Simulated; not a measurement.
# SrMnO3: the cost of one run

Method: DFT PBE+U (U_eff = 3.9 eV on Mn 3d), scalar-relativistic, plane waves, PAW.

### Step 1. The system as given

Symmetry: Pm-3m, No. 221, cubic system. The conventional cell has a = 3.806 Å, b = 3.806 Å, c = 3.806 Å, α = 90.00°, β = 90.00°, γ = 90.00°. Around Sr (site symmetry m-3m) lie 12 O at 2.69 Å. Mn (site symmetry m-3m) has 6 O at 1.90 Å as nearest neighbours. O (site symmetry 4/mmm) has 2 Mn at 1.90 Å and 4 Sr at 2.69 Å as nearest neighbours.

Structure file:

```
CELL_PARAMETERS angstrom
3.80620 0.00000 0.00000
0.00000 3.80620 0.00000
0.00000 0.00000 3.80620
ATOMIC_POSITIONS crystal
Sr 0.50000 0.50000 0.50000
Mn 0.00000 0.00000 0.00000
O 0.50000 0.00000 0.00000
O 0.00000 0.50000 0.00000
O 0.00000 0.00000 0.50000
```

Starting moments: Mn 3.00 μB.

### Step 2. First run, at the start cell

File input.yaml:

```yaml
crystal:
  lattice:
    - [3.8062, 0.0, 0.0]
    - [0.0, 3.8062, 0.0]
    - [0.0, 0.0, 3.8062]
  atoms:
    - { symbol: Sr, position: [0.5, 0.5, 0.5] }
    - { symbol: Mn, position: [0.0, 0.0, 0.0], spin: 3.0 }
    - { symbol: O, position: [0.5, 0.0, 0.0] }
    - { symbol: O, position: [0.0, 0.5, 0.0] }
    - { symbol: O, position: [0.0, 0.0, 0.5] }
basis:
  ecutwfc: 420
  ecutrho_ratio: 4
kpoints:
  mp_grid: { grid: [4, 4, 4] }
hamiltonian:
  xc: pbe
  hubbard: { sites: [{ species: Mn, l: d, u_eff: 3.9 }] }
scf:
  occupations: { method: gaussian, width: 0.05 }
output:
  forces: true
  stress: true
  eigenvalues: true
  populations: true
  hubbard: { sites: [{ species: Mn, l: d }] }
magnetization:
  spin_polarized: true
```

Run with:

```
> dft run input.yaml --threads 8 --pin off --max-ram 22528MiB --backend cpu --events-out ev --progress --plain --runs-dir out
```

**Question.** How long does this run take on 8 threads of AMD EPYC 7R43 (Zen 3), shared host, and how much memory does it need?

About 1.6 s, with a peak of 0.46 GiB.
